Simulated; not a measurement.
# Ionising uranium step by step, U²³⁺ to U⁴⁵⁺

One table from this session's results is given with a row withheld; the runs are named, their logs left out.

Method: Dirac Kohn-Sham, LB94 model potential, spin-unpolarised, spherical densities, finite nucleus; open shells fill j = l - 1/2 first. Code: a radial shooting solver on a logarithmic mesh, Libxc functionals.

**Starting point**

| Quantity | Value |
| --- | --- |
| element | uranium (Z = 92) |
| charges | 23 to 45 |
| first configuration | [Xe] 4f14 5d1 |
| last configuration | [Kr] 4d10 4f1 |

LB94 adds a gradient term to the LDA potential that gives it a −1/r tail. It is a model potential with no energy functional, so Etot and Exc are not given.

The first run:

The run's settings:

```text
Z 92
configuration [Xe] 4f14 5d1
relativity Dirac
functional lda,pw
model_potential LB94
spin unpolarised
j_filling energy
nucleus finite rms 5.8571 fm
c 137.035999084
```

Among the steps run: U²³⁺, [Xe] 4f14 5d1.

One of the session's tables, all rows but one given; the rest of the session is left out.

It belongs to the step «U²³⁺, [Xe] 4f14 5d1». From the orbitals of this run (lengths in bohr):

| level | <r> | outermost maximum (interpolated) | 90 % within | nodes |
| --- | --- | --- | --- | --- |
| 4d5/2 | 0.3591 | 0.332 | 0.530 | 1 |
| 4f5/2 | ? | ? | ? | ? |
| 4f7/2 | 0.3499 | 0.285 | 0.539 | 0 |
| 5s1/2 | 0.6359 | 0.618 | 0.891 | 4 |
| 5p1/2 | 0.6528 | 0.632 | 0.920 | 3 |
| 5p3/2 | 0.7130 | 0.694 | 1.00 | 3 |
| 5d3/2 | 0.7549 | 0.729 | 1.07 | 2 |
| 5d5/2 | 0.7715 | 0.747 | 1.09 | 2 |

Estimate the missing values for 4f5/2.

The run gave: <r>: 0.3449; outermost maximum (interpolated): 0.280; 90 % within: 0.532; nodes: 0. In the column «<r>» it is the lowest.

Limits of these values: Spin polarisation and multiplet splitting are left out.

Run times: 23 timed runs behind this took 0.23 to 0.31 s of wall time each (median 0.26 s), on one thread (processor not recorded).
